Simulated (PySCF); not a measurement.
# CH₈B₂OSi: core binding energies at several levels of theory, part 2 of 3

PySCF 2.14.0. Atoms count from 0. Earlier steps stand in the parts before.

## 6. Core holes by ΔSCF: PBE, X2C

Job settings and geometry (Å):

```
{"job": {"kind": "xps", "xc": "PBE"}, "charge": 0, "multiplicity": 1}
B      2.474595     1.137933     0.647321
O      1.465434     0.269966     0.613450
B      0.434017    -0.589122     0.560309
C     -0.631521    -0.486410    -0.572721
Si    -2.092533     0.580608    -0.021772
H      3.508777     0.849385     0.087092
H      2.322332     2.185865     1.234707
H      0.355804    -1.407570     1.451720
H     -0.225328    -0.026644    -1.488928
H     -1.049296    -1.476848    -0.816303
H     -1.635933     1.972560     0.276420
H     -3.124901     0.638514    -1.101478
H     -2.724161     0.016134     1.209754
```

Level: delta-SCF UKS PBE, pcX-2 on the ionised atom, pcseg-1 elsewhere, spin-free X2C.

The log of the run:

```text
ground state, core basis on atom 0 (B), 145 functions
  cycle   1  E = -457.50967529  |g| = 6.95e-01
  cycle   2  E = -457.03164772  |g| = 1.64e+00
  cycle   3  E = -457.60268344  |g| = 2.45e-01
  cycle   4  E = -457.61486710  |g| = 8.38e-02
  cycle   5  E = -457.61660808  |g| = 2.15e-02
  cycle   6  E = -457.61674989  |g| = 7.27e-03
  cycle   7  E = -457.61676473  |g| = 1.40e-03
  cycle   8  E = -457.61676495  |g| = 3.41e-04
  E(ground) = -457.61654139 Eh
hole in B 1s of atom 0
  cycle   1  E = -449.99565454  |g| = 1.17e+00
  cycle   2  E = -447.80236072  |g| = 1.94e+00
  cycle   3  E = -450.18968055  |g| = 5.77e-01
  cycle   4  E = -450.33832830  |g| = 4.27e-01
  cycle   5  E = -450.38361786  |g| = 2.38e-01
  cycle   6  E = -450.40788014  |g| = 8.01e-02
  cycle   7  E = -450.41222144  |g| = 2.23e-02
  cycle   8  E = -450.41252090  |g| = 7.18e-03
  cycle   9  E = -450.41257292  |g| = 3.37e-03
  cycle  10  E = -450.41258904  |g| = 1.76e-03
  cycle  11  E = -450.41259424  |g| = 6.46e-04
  cycle  12  E = -450.41259530  |g| = 1.44e-04
  E(ion) = -450.41238765 Eh   <S^2> = 0.8399   hole on atom = 1.000   binding energy = 196.035 eV
ground state, core basis on atom 1 (O), 145 functions
  cycle   1  E = -457.64879718  |g| = 1.16e-01
  cycle   2  E = -457.64737849  |g| = 9.80e-02
  cycle   3  E = -457.64753084  |g| = 9.53e-02
  cycle   4  E = -457.64910871  |g| = 5.36e-03
  cycle   5  E = -457.64911951  |g| = 8.25e-04
  cycle   6  E = -457.64911929  |g| = 2.74e-04
  E(ground) = -457.64899779 Eh
hole in O 1s of atom 1
  cycle   1  E = -437.03796764  |g| = 2.26e+00
  cycle   2  E = -434.58970668  |g| = 2.74e+00
  cycle   3  E = -437.17805127  |g| = 9.13e-01
  cycle   4  E = -437.82790244  |g| = 2.44e-01
  cycle   5  E = -437.84851062  |g| = 1.87e-01
  cycle   6  E = -437.86686409  |g| = 4.88e-02
  cycle   7  E = -437.86814261  |g| = 8.76e-03
  cycle   8  E = -437.86818228  |g| = 1.64e-03
  cycle   9  E = -437.86818328  |g| = 3.95e-04
  E(ion) = -437.86801772 Eh   <S^2> = 0.7563   hole on atom = 1.000   binding energy = 538.268 eV
ground state, core basis on atom 2 (B), 145 functions
  cycle   1  E = -457.61592206  |g| = 1.02e-01
  cycle   2  E = -457.61003574  |g| = 1.97e-01
  cycle   3  E = -457.61711579  |g| = 2.35e-02
  cycle   4  E = -457.61720621  |g| = 9.03e-03
  cycle   5  E = -457.61723114  |g| = 9.56e-04
  cycle   6  E = -457.61723110  |g| = 1.83e-04
  E(ground) = -457.61712387 Eh
hole in B 1s of atom 2
  cycle   1  E = -449.99603330  |g| = 1.18e+00
  cycle   2  E = -447.88867684  |g| = 2.09e+00
  cycle   3  E = -450.21408618  |g| = 5.52e-01
  cycle   4  E = -450.39035158  |g| = 2.35e-01
  cycle   5  E = -450.40643804  |g| = 1.73e-01
  cycle   6  E = -450.41729796  |g| = 5.94e-02
  cycle   7  E = -450.41863704  |g| = 2.71e-02
  cycle   8  E = -450.41904070  |g| = 4.23e-03
  cycle   9  E = -450.41905495  |g| = 9.64e-04
  cycle  10  E = -450.41905539  |g| = 6.31e-04
  cycle  11  E = -450.41905703  |g| = 1.62e-04
  E(ion) = -450.41887373 Eh   <S^2> = 0.7819   hole on atom = 1.000   binding energy = 195.874 eV
ground state, core basis on atom 3 (C), 145 functions
  cycle   1  E = -457.62065938  |g| = 7.29e-02
  cycle   2  E = -457.62044246  |g| = 3.69e-02
  cycle   3  E = -457.62014473  |g| = 5.37e-02
  cycle   4  E = -457.62072793  |g| = 7.41e-03
  cycle   5  E = -457.62074174  |g| = 7.78e-04
  cycle   6  E = -457.62074264  |g| = 1.32e-04
  E(ground) = -457.62062422 Eh
hole in C 1s of atom 3
  cycle   1  E = -446.42076014  |g| = 1.53e+00
  cycle   2  E = -445.32478053  |g| = 2.08e+00
  cycle   3  E = -446.90944105  |g| = 4.20e-01
  cycle   4  E = -446.91643465  |g| = 4.30e-01
  cycle   5  E = -446.98978791  |g| = 8.06e-02
  cycle   6  E = -446.99233971  |g| = 2.33e-02
  cycle   7  E = -446.99264144  |g| = 4.63e-03
  cycle   8  E = -446.99265285  |g| = 8.79e-04
  cycle   9  E = -446.99265463  |g| = 2.37e-04
  E(ion) = -446.99238022 Eh   <S^2> = 0.7603   hole on atom = 1.000   binding energy = 289.209 eV
ground state, core basis on atom 4 (Si), 156 functions
  cycle   1  E = -457.68727601  |g| = 2.67e-01
  cycle   2  E = -457.68730673  |g| = 4.13e-02
  cycle   3  E = -457.68725419  |g| = 3.49e-02
  cycle   4  E = -457.68745210  |g| = 9.87e-03
  cycle   5  E = -457.68747634  |g| = 2.07e-03
  cycle   6  E = -457.68747796  |g| = 6.40e-04
  cycle   7  E = -457.68747812  |g| = 1.45e-04
  E(ground) = -457.68735365 Eh
hole in Si 1s of atom 4
  cycle   1  E = -388.86146242  |g| = 4.42e+00
  cycle   2  E = -387.27705290  |g| = 2.64e+00
  cycle   3  E = -384.71976807  |g| = 2.12e+00
  cycle   4  E = -389.75057916  |g| = 6.00e-01
  cycle   5  E = -389.81717302  |g| = 5.62e-01
  cycle   6  E = -389.93865783  |g| = 1.49e-01
  cycle   7  E = -389.94860624  |g| = 3.67e-02
  cycle   8  E = -389.94929956  |g| = 1.03e-02
  cycle   9  E = -389.94935646  |g| = 2.17e-03
  cycle  10  E = -389.94936035  |g| = 6.17e-04
  cycle  11  E = -389.94936049  |g| = 2.16e-04
  E(ion) = -389.94926130 Eh   <S^2> = 0.7515   hole on atom = 1.000   binding energy = 1843.247 eV
hole in Si 2p of atom 4
  cycle   1  E = -453.44788597  |g| = 1.23e+00
  cycle   2  E = -452.39768169  |g| = 1.55e+00
  cycle   3  E = -453.63225967  |g| = 4.46e-01
  cycle   4  E = -453.75624311  |g| = 2.37e-01
  cycle   5  E = -453.76850708  |g| = 1.61e-01
  cycle   6  E = -453.77913869  |g| = 2.52e-02
  cycle   7  E = -453.77943203  |g| = 8.96e-03
  cycle   8  E = -453.77947902  |g| = 2.73e-03
  cycle   9  E = -453.77948437  |g| = 6.83e-04
  cycle  10  E = -453.77948398  |g| = 2.12e-04
  E(ion) = -453.77936511 Eh   <S^2> = 0.7518   hole on atom = 1.002   binding energy = 106.342 eV
  2p3/2 = 106.130 eV   2p1/2 = 106.753 eV
```

Run time: 42 s. Hardware: 1 thread of Arm Neoverse N1, shared host; peak memory 0.51 GiB.

The holes in one table. −ε is the ground-state orbital energy:

```csv
hole,stands for,environment,ΔSCF (eV; 2p as the shell's mean),−ε (eV),⟨S²⟩
B1s on B0,B0,"boron bonded to O, 2 H",196.04,178.0,0.840
O1s on O1,O1,oxygen bonded to 2 B,538.27,511.8,0.756
B1s on B2,B2,"boron bonded to C, O, H",195.87,178.0,0.782
C1s on C3,C3,sp3 CH2 bonded to B and Si,289.21,268.9,0.760
Si1s on Si4,Si4,"silicon bonded to C, 3 H",1843.25,1783.5,0.751
Si2p on Si4,Si4,"silicon bonded to C, 3 H",106.34,94.1,0.752
```

With the spin-orbit splitting: Si4 2p3/2 106.13, 2p1/2 106.75 eV. The table gives each 2p level as the mean over the whole 2p shell (two parts 2p3/2, one part 2p1/2), which differs a little from the single hole in the log.

## 7. Core holes by ΔSCF: HF, X2C

The job, as its differences from that of step 6:

```diff
@@ -1,2 +1,2 @@
-{"job": {"kind": "xps", "xc": "PBE"}, "charge": 0, "multiplicity": 1}
+{"job": {"kind": "xps", "xc": "HF"}, "charge": 0, "multiplicity": 1}
 B      2.474595     1.137933     0.647321
```

Method: delta-SCF UKS HF, pcX-2 on the ionised atom, pcseg-1 elsewhere, spin-free X2C.

The log of the run:

```text
ground state, core basis on atom 0 (B), 145 functions
  cycle   1  E = -456.26719634  |g| = 5.06e-01
  cycle   2  E = -456.33381920  |g| = 2.61e-01
  cycle   3  E = -456.34707712  |g| = 7.42e-02
  cycle   4  E = -456.34874887  |g| = 7.12e-03
  cycle   5  E = -456.34878101  |g| = 1.82e-03
  cycle   6  E = -456.34878350  |g| = 4.77e-04
  E(ground) = -456.34878350 Eh
hole in B 1s of atom 0
  cycle   1  E = -448.70676405  |g| = 1.14e+00
  cycle   2  E = -448.99422846  |g| = 4.62e-01
  cycle   3  E = -449.08003189  |g| = 1.50e-01
  cycle   4  E = -449.08959428  |g| = 4.42e-02
  cycle   5  E = -449.09073717  |g| = 1.64e-02
  cycle   6  E = -449.09126664  |g| = 1.21e-02
  cycle   7  E = -449.09175950  |g| = 9.52e-03
  cycle   8  E = -449.09223861  |g| = 8.06e-03
  cycle   9  E = -449.09275173  |g| = 6.90e-03
  cycle  10  E = -449.09331856  |g| = 5.18e-03
  cycle  11  E = -449.09364166  |g| = 2.66e-03
  cycle  12  E = -449.09365809  |g| = 9.07e-04
  cycle  13  E = -449.09366995  |g| = 1.01e-03
  cycle  14  E = -449.09367085  |g| = 3.28e-04
  E(ion) = -449.09367085 Eh   <S^2> = 0.9566   hole on atom = 1.000   binding energy = 197.422 eV
ground state, core basis on atom 1 (O), 145 functions
  cycle   1  E = -456.38571499  |g| = 3.65e-02
  cycle   2  E = -456.38584336  |g| = 7.64e-03
  cycle   3  E = -456.38585221  |g| = 4.82e-03
  cycle   4  E = -456.38585585  |g| = 4.21e-04
  E(ground) = -456.38585585 Eh
hole in O 1s of atom 1
  cycle   1  E = -435.79030235  |g| = 2.21e+00
  cycle   2  E = -436.33991219  |g| = 1.13e+00
  cycle   3  E = -436.60415136  |g| = 9.46e-02
  cycle   4  E = -436.60685365  |g| = 1.95e-02
  cycle   5  E = -436.60716634  |g| = 9.23e-03
  cycle   6  E = -436.60724290  |g| = 3.07e-03
  cycle   7  E = -436.60725188  |g| = 8.53e-04
  cycle   8  E = -436.60725261  |g| = 1.68e-04
  E(ion) = -436.60725261 Eh   <S^2> = 0.7661   hole on atom = 1.000   binding energy = 538.203 eV
ground state, core basis on atom 2 (B), 145 functions
  cycle   1  E = -456.34900580  |g| = 4.90e-02
  cycle   2  E = -456.34924958  |g| = 3.10e-02
  cycle   3  E = -456.34941399  |g| = 2.70e-03
  cycle   4  E = -456.34941615  |g| = 4.89e-04
  E(ground) = -456.34941615 Eh
hole in B 1s of atom 2
  cycle   1  E = -448.70882289  |g| = 1.15e+00
  cycle   2  E = -448.98301628  |g| = 5.10e-01
  cycle   3  E = -449.09333095  |g| = 1.34e-01
  cycle   4  E = -449.10138060  |g| = 3.52e-02
  cycle   5  E = -449.10212515  |g| = 1.50e-02
  cycle   6  E = -449.10248051  |g| = 8.68e-03
  cycle   7  E = -449.10268890  |g| = 5.31e-03
  cycle   8  E = -449.10278995  |g| = 3.69e-03
  cycle   9  E = -449.10286001  |g| = 2.36e-03
  cycle  10  E = -449.10289678  |g| = 1.21e-03
  cycle  11  E = -449.10290626  |g| = 4.72e-04
  E(ion) = -449.10290626 Eh   <S^2> = 0.7959   hole on atom = 1.000   binding energy = 197.188 eV
ground state, core basis on atom 3 (C), 145 functions
  cycle   1  E = -456.35318083  |g| = 2.66e-02
  cycle   2  E = -456.35325589  |g| = 5.07e-03
  cycle   3  E = -456.35326040  |g| = 2.92e-03
  cycle   4  E = -456.35326211  |g| = 3.96e-04
  E(ground) = -456.35326211 Eh
hole in C 1s of atom 3
  cycle   1  E = -445.14512563  |g| = 1.50e+00
  cycle   2  E = -445.50414867  |g| = 7.75e-01
  cycle   3  E = -445.70420064  |g| = 1.03e-01
  cycle   4  E = -445.70854019  |g| = 2.37e-02
  cycle   5  E = -445.70898107  |g| = 1.50e-02
  cycle   6  E = -445.70931557  |g| = 7.33e-03
  cycle   7  E = -445.70944673  |g| = 1.79e-03
  cycle   8  E = -445.70945365  |g| = 4.69e-04
  E(ion) = -445.70945365 Eh   <S^2> = 0.7814   hole on atom = 1.000   binding energy = 289.633 eV
ground state, core basis on atom 4 (Si), 156 functions
  cycle   1  E = -456.41990173  |g| = 7.22e-02
  cycle   2  E = -456.42007917  |g| = 7.40e-03
  cycle   3  E = -456.42008969  |g| = 2.43e-03
  cycle   4  E = -456.42009142  |g| = 6.45e-04
  cycle   5  E = -456.42009162  |g| = 1.59e-04
  E(ground) = -456.42009162 Eh
hole in Si 1s of atom 4
  cycle   1  E = -387.47820578  |g| = 4.32e+00
  cycle   2  E = -388.42926157  |g| = 1.01e+00
  cycle   3  E = -388.52672664  |g| = 8.10e-02
  cycle   4  E = -388.52862620  |g| = 1.69e-02
  cycle   5  E = -388.52879633  |g| = 5.64e-03
  cycle   6  E = -388.52883872  |g| = 2.93e-03
  cycle   7  E = -388.52885359  |g| = 1.65e-03
  cycle   8  E = -388.52886070  |g| = 8.47e-04
  cycle   9  E = -388.52886251  |g| = 3.96e-04
  E(ion) = -388.52886251 Eh   <S^2> = 0.7549   hole on atom = 1.000   binding energy = 1847.414 eV
hole in Si 2p of atom 4
  cycle   1  E = -452.19019713  |g| = 1.20e+00
  cycle   2  E = -452.48052832  |g| = 3.94e-01
  cycle   3  E = -452.50864600  |g| = 2.93e-02
  cycle   4  E = -452.50923509  |g| = 1.19e-02
  cycle   5  E = -452.50938353  |g| = 6.10e-03
  cycle   6  E = -452.50945304  |g| = 3.40e-03
  cycle   7  E = -452.50947756  |g| = 1.67e-03
  cycle   8  E = -452.50948474  |g| = 7.22e-04
  cycle   9  E = -452.50948584  |g| = 2.79e-04
  E(ion) = -452.50948584 Eh   <S^2> = 0.7612   hole on atom = 1.002   binding energy = 106.413 eV
  2p3/2 = 106.218 eV   2p1/2 = 106.812 eV
```

It took 41 s on 1 thread of Arm Neoverse N1, shared host; peak memory 0.48 GiB.

Binding energies by hole, beside the orbital energy of the ground state; the difference holds orbital relaxation and, for a density functional, its self-interaction error:

```csv
hole,stands for,environment,ΔSCF (eV; 2p as the shell's mean),−ε (eV),⟨S²⟩
B1s on B0,B0,"boron bonded to O, 2 H",197.42 (doubtful),208.0,0.957
O1s on O1,O1,oxygen bonded to 2 B,538.20,560.4,0.766
B1s on B2,B2,"boron bonded to C, O, H",197.19,207.9,0.796
C1s on C3,C3,sp3 CH2 bonded to B and Si,289.63,305.0,0.781
Si1s on Si4,Si4,"silicon bonded to C, 3 H",1847.41,1876.0,0.755
Si2p on Si4,Si4,"silicon bonded to C, 3 H",106.42,115.1,0.761
```

Doubtful: the ion did not converge, its hole moved, or its ⟨S²⟩ is well above 0.75.

With the spin-orbit splitting: Si4 2p3/2 106.22, 2p1/2 106.81 eV. The table gives each 2p level as the mean over the whole 2p shell (two parts 2p3/2, one part 2p1/2), which differs a little from the single hole in the log.

## 8. X-ray photoelectron lines: SCAN, X2C

The job, as its differences from that of step 7:

```diff
@@ -1,2 +1,2 @@
-{"job": {"kind": "xps", "xc": "HF"}, "charge": 0, "multiplicity": 1}
+{"job": {"kind": "xps", "basis": "pcX-1"}, "charge": 0, "multiplicity": 1}
 B      2.474595     1.137933     0.647321
```

Level: delta-SCF UKS SCAN, pcX-1 on the ionised atom, pcseg-1 elsewhere, spin-free X2C.

The log of the run:

```text
ground state, core basis on atom 0 (B), 124 functions
  cycle   1  E = -457.80671581  |g| = 6.55e-01
  cycle   2  E = -457.54861545  |g| = 1.29e+00
  cycle   3  E = -457.89068137  |g| = 2.05e-01
  cycle   4  E = -457.89947159  |g| = 5.17e-02
  cycle   5  E = -457.90021002  |g| = 1.46e-02
  cycle   6  E = -457.90027169  |g| = 4.96e-03
  cycle   7  E = -457.90027834  |g| = 1.14e-03
  cycle   8  E = -457.90027788  |g| = 3.22e-04
  E(ground) = -457.93990647 Eh
hole in B 1s of atom 0
  cycle   1  E = -450.26005762  |g| = 1.15e+00
  cycle   2  E = -448.38849958  |g| = 1.74e+00
  cycle   3  E = -450.45143431  |g| = 5.46e-01
  cycle   4  E = -450.61470348  |g| = 3.25e-01
  cycle   5  E = -450.64271537  |g| = 2.11e-01
  cycle   6  E = -450.66073132  |g| = 5.37e-02
  cycle   7  E = -450.66264488  |g| = 2.81e-02
  cycle   8  E = -450.66326630  |g| = 1.22e-02
  cycle   9  E = -450.66349054  |g| = 7.97e-03
  cycle  10  E = -450.66358142  |g| = 3.71e-03
  cycle  11  E = -450.66360564  |g| = 1.45e-03
  cycle  12  E = -450.66360854  |g| = 4.41e-04
  E(ion) = -450.70326498 Eh   <S^2> = 0.9014   hole on atom = 1.000   binding energy = 196.919 eV
ground state, core basis on atom 1 (O), 124 functions
  cycle   1  E = -457.90484175  |g| = 3.48e-02
  cycle   2  E = -457.90436927  |g| = 5.95e-02
  cycle   3  E = -457.90497282  |g| = 6.99e-03
  cycle   4  E = -457.90498285  |g| = 1.71e-03
  cycle   5  E = -457.90498163  |g| = 1.19e-04
  E(ground) = -457.93964555 Eh
hole in O 1s of atom 1
  cycle   1  E = -437.26530191  |g| = 2.23e+00
  cycle   2  E = -436.83988463  |g| = 2.14e+00
  cycle   3  E = -438.02044978  |g| = 4.01e-01
  cycle   4  E = -438.05449193  |g| = 2.07e-01
  cycle   5  E = -438.08093476  |g| = 4.15e-02
  cycle   6  E = -438.08180004  |g| = 9.72e-03
  cycle   7  E = -438.08184534  |g| = 3.60e-03
  cycle   8  E = -438.08185349  |g| = 8.86e-04
  cycle   9  E = -438.08185456  |g| = 3.02e-04
  E(ion) = -438.11864879 Eh   <S^2> = 0.7612   hole on atom = 1.000   binding energy = 539.357 eV
ground state, core basis on atom 2 (B), 124 functions
  cycle   1  E = -457.89967619  |g| = 4.39e-02
  cycle   2  E = -457.89880015  |g| = 7.91e-02
  cycle   3  E = -457.89996489  |g| = 7.57e-03
  cycle   4  E = -457.89997432  |g| = 2.90e-03
  cycle   5  E = -457.89997561  |g| = 4.16e-04
  E(ground) = -457.93946112 Eh
hole in B 1s of atom 2
  cycle   1  E = -450.25912315  |g| = 1.17e+00
  cycle   2  E = -448.53035807  |g| = 1.87e+00
  cycle   3  E = -450.48665374  |g| = 5.14e-01
  cycle   4  E = -450.65499765  |g| = 1.62e-01
  cycle   5  E = -450.66306867  |g| = 1.09e-01
  cycle   6  E = -450.66810569  |g| = 3.39e-02
  cycle   7  E = -450.66843092  |g| = 2.20e-02
  cycle   8  E = -450.66869108  |g| = 6.83e-03
  cycle   9  E = -450.66874261  |g| = 3.41e-03
  cycle  10  E = -450.66876161  |g| = 1.54e-03
  cycle  11  E = -450.66876531  |g| = 4.73e-04
  E(ion) = -450.70870787 Eh   <S^2> = 0.8063   hole on atom = 1.000   binding energy = 196.759 eV
ground state, core basis on atom 3 (C), 124 functions
  cycle   1  E = -457.90022197  |g| = 3.16e-02
  cycle   2  E = -457.90002635  |g| = 3.94e-02
  cycle   3  E = -457.90040297  |g| = 5.60e-03
  cycle   4  E = -457.90040796  |g| = 4.74e-03
  cycle   5  E = -457.90041214  |g| = 7.65e-04
  cycle   6  E = -457.90041264  |g| = 1.60e-04
  E(ground) = -457.93883326 Eh
hole in C 1s of atom 3
  cycle   1  E = -446.67133043  |g| = 1.51e+00
  cycle   2  E = -445.99205636  |g| = 1.79e+00
  cycle   3  E = -447.18181346  |g| = 3.82e-01
  cycle   4  E = -447.21069999  |g| = 2.94e-01
  cycle   5  E = -447.24401243  |g| = 6.19e-02
  cycle   6  E = -447.24545028  |g| = 1.47e-02
  cycle   7  E = -447.24556971  |g| = 3.47e-03
  cycle   8  E = -447.24557838  |g| = 9.97e-04
  cycle   9  E = -447.24557899  |g| = 4.20e-04
  E(ion) = -447.28228378 Eh   <S^2> = 0.7660   hole on atom = 1.000   binding energy = 289.979 eV
ground state, core basis on atom 4 (Si), 136 functions
  cycle   1  E = -457.99816456  |g| = 1.83e-01
  cycle   2  E = -457.99791857  |g| = 5.39e-02
  cycle   3  E = -457.99772604  |g| = 5.51e-02
  cycle   4  E = -457.99855596  |g| = 8.04e-03
  cycle   5  E = -457.99856511  |g| = 3.88e-03
  cycle   6  E = -457.99856713  |g| = 3.20e-04
  E(ground) = -457.99431624 Eh
hole in Si 1s of atom 4
  cycle   1  E = -389.07068007  |g| = 4.35e+00
  cycle   2  E = -389.26398965  |g| = 2.05e+00
  cycle   3  E = -389.86672656  |g| = 6.55e-01
  cycle   4  E = -390.08277248  |g| = 3.10e-01
  cycle   5  E = -390.11588020  |g| = 1.71e-01
  cycle   6  E = -390.12740981  |g| = 2.34e-02
  cycle   7  E = -390.12754907  |g| = 1.43e-02
  cycle   8  E = -390.12766523  |g| = 4.09e-03
  cycle   9  E = -390.12767441  |g| = 6.44e-04
  cycle  10  E = -390.12767440  |g| = 1.35e-04
  E(ion) = -390.13212644 Eh   <S^2> = 0.7523   hole on atom = 1.000   binding energy = 1846.624 eV
hole in Si 2p of atom 4
  cycle   1  E = -453.72661549  |g| = 1.23e+00
  cycle   2  E = -453.66739465  |g| = 1.01e+00
  cycle   3  E = -454.02284132  |g| = 2.08e-01
  cycle   4  E = -454.04179215  |g| = 1.33e-01
  cycle   5  E = -454.04767434  |g| = 5.31e-02
  cycle   6  E = -454.04888449  |g| = 1.02e-02
  cycle   7  E = -454.04893076  |g| = 4.23e-03
  cycle   8  E = -454.04894171  |g| = 7.89e-04
  cycle   9  E = -454.04894245  |g| = 2.23e-04
  E(ion) = -454.05650985 Eh   <S^2> = 0.7520   hole on atom = 1.002   binding energy = 107.153 eV
  2p3/2 = 106.943 eV   2p1/2 = 107.563 eV
```

It took 51 s on 1 thread of Arm Neoverse N1, shared host; peak memory 0.42 GiB.

The holes in one table. −ε is the ground-state orbital energy:

```csv
hole,stands for,environment,ΔSCF (eV; 2p as the shell's mean),−ε (eV),⟨S²⟩
B1s on B0,B0,"boron bonded to O, 2 H",196.92 (doubtful),181.0,0.901
O1s on O1,O1,oxygen bonded to 2 B,539.36,517.6,0.761
B1s on B2,B2,"boron bonded to C, O, H",196.76,181.0,0.806
C1s on C3,C3,sp3 CH2 bonded to B and Si,289.98,273.2,0.766
Si1s on Si4,Si4,"silicon bonded to C, 3 H",1846.62,1793.4,0.752
Si2p on Si4,Si4,"silicon bonded to C, 3 H",107.15,96.3,0.752
```

Doubtful: the ion did not converge, its hole moved, or its ⟨S²⟩ is well above 0.75.

With the spin-orbit splitting: Si4 2p3/2 106.94, 2p1/2 107.56 eV. The table gives each 2p level as the mean over the whole 2p shell (two parts 2p3/2, one part 2p1/2), which differs a little from the single hole in the log.

[end of part 2 of 3]
